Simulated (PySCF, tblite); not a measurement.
# C5H12AsBO: geometry, infrared bands and NMR shifts

What infrared bands and NMR shifts should C5H12AsBO (`CC#C[B@@H-]([AsH3+])COC`) show?

Computed with tblite 0.8.0 and PySCF 2.14.0, with density-fitted response routines of our own, on a single molecule in the gas phase. Atoms count from 0, in the outputs and in this text.

## (1) The starting structure

20 atoms, charge 0, multiplicity 1; geometry from: force field or distance geometry start.

Bonds of the start (Å): C0–C1 1.48, C1–C2 1.19, C2–B3 1.56, B3–As4 2.04, B3–C5 1.61, C5–O6 1.41, O6–C7 1.40, C0–H8 1.11, C0–H9 1.11, C0–H10 1.11, B3–H11 1.20, As4–H12 1.56, As4–H13 1.56, As4–H14 1.57, C5–H15 1.12, C5–H16 1.11, C7–H17 1.12, C7–H18 1.11, C7–H19 1.12.

## (2) Relaxing the molecule with GFN2-xTB

The job: settings as JSON, then the geometry in Å.

```
{"job": {"kind": "relax", "xc": "GFN2-xTB", "basis": "xTB"}, "charge": 0, "multiplicity": 1}
C      3.551400    -1.554700     1.288100
C      2.330400    -0.752500     1.056000
C      1.349600    -0.105800     0.884400
B      0.063600     0.745300     0.633800
As     0.400600     2.038600    -0.901100
C     -1.178000    -0.225700     0.295200
O     -2.348800     0.552300     0.207500
C     -3.428500    -0.282700    -0.115700
H      4.333400    -1.244000     0.571100
H      3.901000    -1.392100     2.329500
H      3.307700    -2.628300     1.139300
H     -0.181300     1.359200     1.629900
H      0.586600     1.050400    -2.092800
H     -0.916900     2.873200    -0.902400
H      1.683700     2.786300    -0.406900
H     -1.264500    -0.980600     1.122900
H     -0.957800    -0.733600    -0.665100
H     -3.289500    -0.766600    -1.116200
H     -4.354300     0.334500    -0.169200
H     -3.593500    -1.062400     0.666200
```

Run with:

```
$ OMP_NUM_THREADS=1 python probes_run.py task.json out
```

One launch serves the whole session: the jobs run in the order shown.

Standard output:

```text
step      E/eV     max force
  0    -662.38710    2.750
  1    -662.51894    5.320
  2    -662.91458    1.816
  3    -663.21113    1.662
  4    -663.37888    1.434
  5    -663.55597    0.788
  6    -663.61387    0.584
  7    -663.67888    0.658
  8    -663.74146    0.691
  9    -663.79988    0.582
 10    -663.83806    0.515
 11    -663.85928    0.326
 12    -663.87022    0.230
 13    -663.87862    0.215
 14    -663.88673    0.186
 15    -663.89447    0.207
 16    -663.90130    0.191
 17    -663.90674    0.161
 18    -663.91111    0.141
 19    -663.91553    0.169
 20    -663.92007    0.138
 21    -663.92395    0.135
 22    -663.92726    0.145
 23    -663.93050    0.150
 24    -663.93390    0.143
 25    -663.93711    0.127
 26    -663.93954    0.133
 27    -663.94137    0.136
 28    -663.94331    0.124
 29    -663.94582    0.109
 30    -663.94882    0.109
 31    -663.95203    0.119
 32    -663.95530    0.148
 33    -663.95907    0.156
 34    -663.96433    0.165
 35    -663.97060    0.195
 36    -663.97657    0.208
 37    -663.98240    0.235
 38    -663.98921    0.208
 39    -663.99775    0.271
 40    -664.00654    0.261
 41    -664.01356    0.250
 42    -664.01857    0.235
 43    -664.02244    0.196
 44    -664.02821    0.180
 45    -664.03726    0.269
 46    -664.04177    0.205
 47    -664.04665    0.197
 48    -664.05082    0.166
 49    -664.05479    0.123
 50    -664.05793    0.122
 51    -664.06012    0.115
 52    -664.06320    0.101
 53    -664.06587    0.098
 54    -664.06743    0.079
 55    -664.06838    0.080
 56    -664.06945    0.082
 57    -664.07058    0.077
 58    -664.07189    0.080
 59    -664.07336    0.077
 60    -664.07507    0.094
 61    -664.07681    0.094
 62    -664.07825    0.089
 63    -664.07926    0.074
 64    -664.08000    0.052
 65    -664.08064    0.057
 66    -664.08131    0.063
 67    -664.08209    0.071
 68    -664.08275    0.055
 69    -664.08339    0.062
 70    -664.08393    0.053
 71    -664.08441    0.064
 72    -664.08486    0.062
 73    -664.08529    0.047
 74    -664.08570    0.045
 75    -664.08613    0.048
 76    -664.08662    0.057
 77    -664.08714    0.053
 78    -664.08761    0.039
 79    -664.08800    0.042
 80    -664.08832    0.042
 81    -664.08862    0.041
 82    -664.08889    0.037
 83    -664.08914    0.031
 84    -664.08941    0.037
 85    -664.08968    0.046
 86    -664.09001    0.047
 87    -664.09038    0.045
 88    -664.09070    0.042
 89    -664.09094    0.031
 90    -664.09113    0.031
 91    -664.09130    0.029
 92    -664.09151    0.036
 93    -664.09180    0.041
 94    -664.09218    0.057
 95    -664.09255    0.052
 96    -664.09280    0.041
 97    -664.09295    0.039
 98    -664.09311    0.034
 99    -664.09337    0.039
100    -664.09373    0.049
101    -664.09404    0.036
102    -664.09426    0.036
103    -664.09442    0.034
104    -664.09460    0.047
105    -664.09473    0.117
106    -664.09491    0.046
107    -664.09503    0.034
108    -664.09514    0.019
109    -664.09520    0.023
110    -664.09533    0.033
111    -664.09542    0.026
112    -664.09550    0.020
113    -664.09557    0.021
114    -664.09565    0.024
115    -664.09575    0.028
116    -664.09586    0.030
117    -664.09598    0.027
118    -664.09612    0.026
119    -664.09628    0.027
120    -664.09649    0.030
121    -664.09679    0.039
122    -664.09718    0.051
123    -664.09766    0.062
124    -664.09808    0.051
125    -664.09855    0.049
126    -664.09881    0.035
127    -664.09897    0.028
128    -664.09918    0.030
129    -664.09929    0.024
130    -664.09937    0.025
131    -664.09943    0.025
132    -664.09950    0.022
133    -664.09959    0.029
134    -664.09970    0.036
135    -664.09983    0.032
136    -664.09991    0.026
137    -664.09999    0.020
138    -664.10004    0.016
139    -664.10010    0.022
140    -664.10016    0.016
141    -664.10022    0.013
142    -664.10026    0.016
143    -664.10030    0.014
144    -664.10034    0.015
145    -664.10040    0.022
146    -664.10050    0.031
147    -664.10066    0.035
148    -664.10086    0.037
149    -664.10106    0.035
150    -664.10124    0.027
151    -664.10139    0.027
152    -664.10149    0.025
153    -664.10155    0.020
154    -664.10158    0.012
155    -664.10159    0.018
156    -664.10161    0.010
157    -664.10162    0.007
```

Hardware: 1 thread of Arm Neoverse V1, shared host.

Step by step: (not every step is listed)

| step | energy from step 0 (eV) | largest force (eV/Å) |
| --- | --- | --- |
| 0 | 0.0000 | 2.7496 |
| 1 | -0.1318 | 5.3202 |
| 2 | -0.5275 | 1.8158 |
| 3 | -0.8240 | 1.6624 |
| 4 | -0.9918 | 1.4341 |
| 5 | -1.1689 | 0.7882 |
| 6 | -1.2268 | 0.5838 |
| 7 | -1.2918 | 0.6581 |
| 8 | -1.3544 | 0.6911 |
| 22 | -1.5402 | 0.1452 |
| 36 | -1.5895 | 0.2080 |
| 50 | -1.6708 | 0.1218 |
| 64 | -1.6929 | 0.0525 |
| 78 | -1.7005 | 0.0388 |
| 92 | -1.7044 | 0.0362 |
| 106 | -1.7078 | 0.0460 |
| 120 | -1.7094 | 0.0298 |
| 134 | -1.7126 | 0.0364 |
| 148 | -1.7138 | 0.0373 |
| 152 | -1.7144 | 0.0249 |
| 153 | -1.7144 | 0.0197 |
| 154 | -1.7145 | 0.0115 |
| 155 | -1.7145 | 0.0182 |
| 156 | -1.7145 | 0.0105 |
| 157 | -1.7145 | 0.0067 |

Close pairs (by a distance rule), those that changed most:

| bond | before (Å) | after (Å) | change (Å) |
| --- | --- | --- | --- |
| B3–As4 | 2.035 | 2.242 | +0.207 |
| As4–H12 | 1.559 | 1.480 | -0.079 |
| As4–H13 | 1.560 | 1.488 | -0.072 |
| As4–H14 | 1.565 | 1.501 | -0.064 |
| C0–C1 | 1.479 | 1.450 | -0.029 |
| C2–B3 | 1.562 | 1.536 | -0.027 |
| C5–O6 | 1.408 | 1.434 | +0.026 |
| C5–H15 | 1.124 | 1.098 | -0.025 |

The end geometry stands in the next job.

## (3) Harmonic vibrations with GFN2-xTB

The job: settings as JSON, then the geometry in Å.

```
{"job": {"kind": "ir", "xc": "GFN2-xTB", "basis": "xTB"}, "charge": 0, "multiplicity": 1}
C      3.659826    -1.545866     0.981094
C      2.409491    -0.814615     1.051432
C      1.366324    -0.213492     1.118839
B      0.015907     0.506706     1.244759
As     0.091214     1.946517    -0.472056
C     -1.302057    -0.355680     0.816384
O     -1.973681     0.375848    -0.218093
C     -3.185516    -0.207764    -0.620582
H      4.283373    -1.145594     0.181075
H      4.200562    -1.458201     1.923858
H      3.467863    -2.600621     0.781254
H     -0.107871     1.219576     2.185232
H      0.287415     1.376714    -1.823746
H     -0.894391     2.954625    -0.947686
H      1.249767     2.886001    -0.642450
H     -1.995073    -0.493949     1.657343
H     -1.057700    -1.358628     0.437729
H     -3.028876    -1.229387    -0.988713
H     -3.591741     0.407009    -1.422736
H     -3.899985    -0.238522     0.211604
```

Standard output:

```text
mode    cm-1     km/mol
  1      -5.8      0.01
  2      22.6      0.11
  3      48.7      0.95
  4      97.2      9.54
  5     124.0      5.12
  6     136.5      5.01
  7     142.3     11.04
  8     158.4     17.72
  9     224.3      4.22
 10     228.8      4.36
 11     258.6      1.21
 12     274.8      0.99
 13     303.2      2.17
 14     338.7     10.29
 15     360.7      2.84
 16     434.0     63.17
 17     498.1     18.27
 18     708.1     48.83
 19     839.8    337.85
 20     854.7    178.50
 21     916.0     18.64
 22     951.7     27.44
 23     975.1    123.22
 24     998.0     81.23
 25    1012.9     73.96
 26    1020.1      7.43
 27    1023.3     39.62
 28    1040.6     71.85
 29    1087.0     67.14
 30    1135.9      1.02
 31    1157.0      4.36
 32    1171.7     10.34
 33    1208.8     25.33
 34    1310.1      5.25
 35    1387.6      0.32
 36    1405.2      1.88
 37    1461.0      3.82
 38    1462.5      4.39
 39    1468.6      3.25
 40    1488.9      5.99
 41    1508.2      2.13
 42    1926.6    563.70
 43    1993.7    632.68
 44    2062.7    447.05
 45    2331.3     81.36
 46    2469.1    139.72
 47    2861.2     81.29
 48    2896.4     53.89
 49    2899.6     47.92
 50    2920.5     64.77
 51    2991.8     28.90
 52    2992.9     28.87
 53    3002.2     45.15
 54    3014.4     26.13
```

Hardware: 1 thread of Arm Neoverse V1, shared host.

Which atoms move in the most intense modes:

| cm⁻¹ | km/mol | atoms |
| --- | --- | --- |
| 840 | 337.9 | H11 58 % |
| 855 | 178.5 | H11 33 %, C5 16 %, B3 12 %, H15 11 % |
| 975 | 123.2 | C5 18 %, H11 16 %, H13 13 %, H14 12 % |
| 1927 | 563.7 | H14 99 % |
| 1994 | 632.7 | H13 98 % |
| 2063 | 447.1 | H12 98 % |
| 2331 | 81.4 | C1 52 %, C2 46 % |
| 2469 | 139.7 | H11 92 % |

## (4) Shielding tensors: PBE0/pcSseg-1

The job, as its differences from that of step 3:

```diff
@@ -1,2 +1,2 @@
-{"job": {"kind": "ir", "xc": "GFN2-xTB", "basis": "xTB"}, "charge": 0, "multiplicity": 1}
+{"job": {"kind": "nmr", "xc": "PBE0", "basis": "pcSseg-1"}, "charge": 0, "multiplicity": 1}
 C      3.659826    -1.545866     0.981094
```

With the program's defaults for keys left out, this is: GIAO PBE0/pcSseg-1 NMR shielding, non-relativistic, gas phase.

Standard output:

```text
coarse grid: 73256 points
cycle   1  E = -2532.5894768580  dE = -1.902e-02  |g| = 9.494e-01  |ddm| = 4.258e+00
cycle   2  E = -2532.5037340532  dE =  8.574e-02  |g| = 1.062e+00  |ddm| = 1.786e+00
cycle   3  E = -2532.6891312635  dE = -1.854e-01  |g| = 2.808e-01  |ddm| = 1.192e+00
cycle   4  E = -2532.7035856716  dE = -1.445e-02  |g| = 1.088e-01  |ddm| = 2.679e-01
cycle   5  E = -2532.7059169415  dE = -2.331e-03  |g| = 3.938e-02  |ddm| = 1.063e-01
cycle   6  E = -2532.7062527841  dE = -3.358e-04  |g| = 6.570e-03  |ddm| = 3.481e-02
cycle   7  E = -2532.7062611386  dE = -8.355e-06  |g| = 1.347e-03  |ddm| = 8.459e-03
final grid: 156000 points
cycle   8  E = -2532.7063065864  dE = -1.577e-08  |g| = 1.511e-03  |ddm| = 4.772e-03
cycle   9  E = -2532.7063063863  dE =  2.002e-07  |g| = 1.897e-03  |ddm| = 3.715e-03
cycle  10  E = -2532.7063070847  dE = -6.984e-07  |g| = 2.870e-04  |ddm| = 1.981e-03
cycle  11  E = -2532.7063071018  dE = -1.704e-08  |g| = 7.240e-05  |ddm| = 2.461e-04
cycle  12  E = -2532.7063071030  dE = -1.218e-09  |g| = 1.815e-05  |ddm| = 6.648e-05
cycle  13  E = -2532.7063071031  dE = -6.366e-11  |g| = 2.897e-06  |ddm| = 1.625e-05
converged SCF energy = -2532.7063071031

GIAO shielding tensors (ppm)
atom      isotropic    diamagn.    paramagn.     s11        s22        s33       span
  0 C      180.288     251.531     -71.243    172.409    173.310    195.146     22.737
  1 C       75.640     275.658    -200.018     -8.375      8.442    226.853    235.228
  2 C       92.925     257.187    -164.262     -5.643      8.471    275.947    281.590
  3 B      109.426     183.742     -74.316     78.007    111.410    138.860     60.852
  4 As    1767.893    2877.643   -1109.750   1727.676   1744.336   1831.666    103.990
  5 C      115.309     249.367    -134.058     81.014     93.989    170.923     89.909
  6 O      292.030     402.646    -110.617    221.752    299.332    355.005    133.253
  7 C      123.191     242.118    -118.926     92.054     92.425    185.096     93.042
  8 H       29.738      29.518       0.220     24.610     28.522     36.082     11.472
  9 H       29.638      25.359       4.279     24.431     27.836     36.647     12.216
 10 H       29.637      29.742      -0.105     24.428     28.211     36.272     11.844
 11 H       27.736      28.743      -1.007     25.830     26.627     30.750      4.920
 12 H       28.489      31.832      -3.343     22.191     23.467     39.809     17.618
 13 H       28.026      29.851      -1.825     20.127     22.858     41.094     20.967
 14 H       28.597      29.602      -1.005     21.587     22.667     41.535     19.948
 15 H       28.529      31.457      -2.928     25.786     27.162     32.640      6.854
 16 H       28.615      33.837      -5.223     24.959     27.916     32.968      8.009
 17 H       28.484      29.329      -0.845     24.531     26.154     34.768     10.237
 18 H       28.097      28.833      -0.736     23.749     25.493     35.049     11.301
 19 H       28.409      27.849       0.559     24.383     25.844     34.999     10.616
```

It took 60 s on 1 thread of Arm Neoverse V1, shared host; peak memory 1 GiB.

Shifts follow as δ = σ(reference) − σ, with reference shieldings (ppm) from runs at the same level and on the same kind of geometry: 1H TMS 31.72, 13C TMS 186.9, 17O H2O 336.1, 11B BF3·OEt2 100.1, 75As AsH3 1989. The references are single molecules in the gas phase, so shifts against H2O, NH3, PH3, H3PO4 or CFCl3 are not on the usual liquid scales and can be off by tens of ppm. Shifts against hydride references such as AlH4− lie on their own scale. Atoms listed in one row are averaged.

| atoms | environment | σ (ppm) | δ (ppm) |
| --- | --- | --- | --- |
| C1 | alkyne carbon | 75.6 | 111.3 |
| C2 | alkyne carbon | 92.9 | 94.0 |
| C5 | sp3 CH2 bonded to B and O | 115.3 | 71.6 |
| C7 | methyl carbon bonded to O | 123.2 | 63.7 |
| C0 | propargylic methyl carbon | 180.3 | 6.6 |
| H11 | hydrogen on a boron bonded to 2 C, As | 27.74 | 3.98 |
| H17, H18, H19 | hydrogen on a methyl carbon bonded to O | 28.33 | 3.39 |
| H12, H13, H14 | hydrogen on an arsenic bonded to B | 28.37 | 3.35 |
| H15 | hydrogen on an sp3 CH2 bonded to B and O | 28.53 | 3.19 |
| H16 | hydrogen on an sp3 CH2 bonded to B and O | 28.61 | 3.10 |
| H8, H9, H10 | hydrogen on a propargylic methyl carbon | 29.67 | 2.05 |
| B3 | boron bonded to 2 C, As, H | 109.4 | -9.4 |
| As4 | arsenic bonded to B, 3 H | 1768 | 221 |
| O6 | ether oxygen | 292.0 | 44.0 |

Charges from the same density, by scheme (e):

| atoms | Mulliken | IAO | Hirshfeld | ESP fit |
| --- | --- | --- | --- | --- |
| C0 | -0.17 | -0.43 | -0.10 | -0.54 |
| C1 | -0.33 | -0.05 | -0.06 | 0.26 |
| C2 | -0.20 | -0.17 | -0.16 | -0.61 |
| B3 | 0.26 | -0.17 | 0.01 | 0.47 |
| As4 | -0.01 | 0.52 | 0.31 | 0.17 |
| C5 | -0.10 | -0.17 | -0.07 | -0.25 |
| O6 | -0.58 | -0.41 | -0.13 | -0.17 |
| C7 | -0.01 | -0.20 | -0.04 | -0.29 |

Mayer bond orders: C0–C1 1.18, C1–C2 2.61, C2–B3 1.00, B3–As4 0.48, B3–C5 0.89, C5–O6 0.85, O6–C7 0.92.

The fields below are evaluated on a grid from the run's orbitals.

Frontier orbitals at PBE0/pcSseg-1, with the share of their density that lies nearest to each atom:

| orbital | energy (eV) | lies on |
| --- | --- | --- |
| HOMO | -6.70 | C1, C2 about 35 % each; H11 9 % |
| LUMO | -0.25 | B3 20 %; H13 20 %; As4 14 % |

ELF in a plane through or near 8 of the atoms.

Ten even steps from ' ' (0.00) to '@' (1.00):
```
                                                        
                                                        
                        ..--                            
                      %%@@@@%%  ..**++                  
                    ..@@@@@@@@--%%@@@@##                
                      **@@@@----@@@@@@@@                
                        ==--**====@@%%==                
                ..::..  ::++--::--::                    
              ..++##**++--==%%==..==**--                
      ..====::==**%%**==%%====..::%%%%++                
      ##@@@@####::==**..%%==%%****####----::            
      %%@@@@%%++****%%**==..**::..++::==@@@@**          
      ..==--::....==++--  ..%%%%**::  **@@@@@@..        
                    ..    ..##++::    ::%%@@**          
                            ....                        
                                                        
                                                        
                                                        
                                                        
                                                        
```
The map spans 14.6 Å across and 11.7 Å up, centred on the molecule. Atoms in the plane (x, y in Å): C1 (-2.6, -0.3), C2 (-1.5, -0.1), As4 (0.5, 2.0), C5 (1.0, -0.9), H9 (-4.7, -0.6), H13 (1.8, 2.8), H14 (-0.3, 3.3), H19 (3.7, -1.3).

On the surface of density 0.002 e/bohr³ the electrostatic potential runs from -1.35 V near C2 to 0.83 V near H13.

## (5) Outcome

```
                                                              quantity                                   value
                             strongest single infrared mode (GFN2-xTB)                   1994 cm⁻¹, 633 km/mol
                                          zero-point energy (GFN2-xTB)                           93.8 kcal/mol
                                13C shifts against TMS (PBE0/pcSseg-1)        111.3, 94.0, 71.6, 63.7, 6.6 ppm
1H shifts against TMS (PBE0/pcSseg-1, means over atoms taken as alike)  3.98, 3.39, 3.35, 3.19, 3.10, 2.05 ppm
                           11B shifts against BF3·OEt2 (PBE0/pcSseg-1)                                -9.4 ppm
                              75As shifts against AsH3 (PBE0/pcSseg-1)                                 221 ppm
                                17O shifts against H2O (PBE0/pcSseg-1)                                44.0 ppm
                                 surface potential, least and greatest                      -1.35 V and 0.83 V
```

In words: Relaxing lowered the energy by 1.715 eV in 157 steps; the close pair that moved most is B3–As4, from 2.035 to 2.242 Å. The lowest mode is slightly imaginary (6i cm⁻¹), a soft motion within the noise of the Hessian, so the minimum is not strictly shown. The strongest single mode, at 1994 cm⁻¹, moves mainly H13. Unscaled tight-binding wavenumbers are off by several per cent, some by more. Its intensities can rank the bands wrongly. At PBE0/pcSseg-1: Shielding is most anisotropic at C2 (span 282 ppm, paramagnetic term -164 ppm). Spin-orbit coupling is left out, which matters for shieldings and couplings at and beside the heavy atoms.
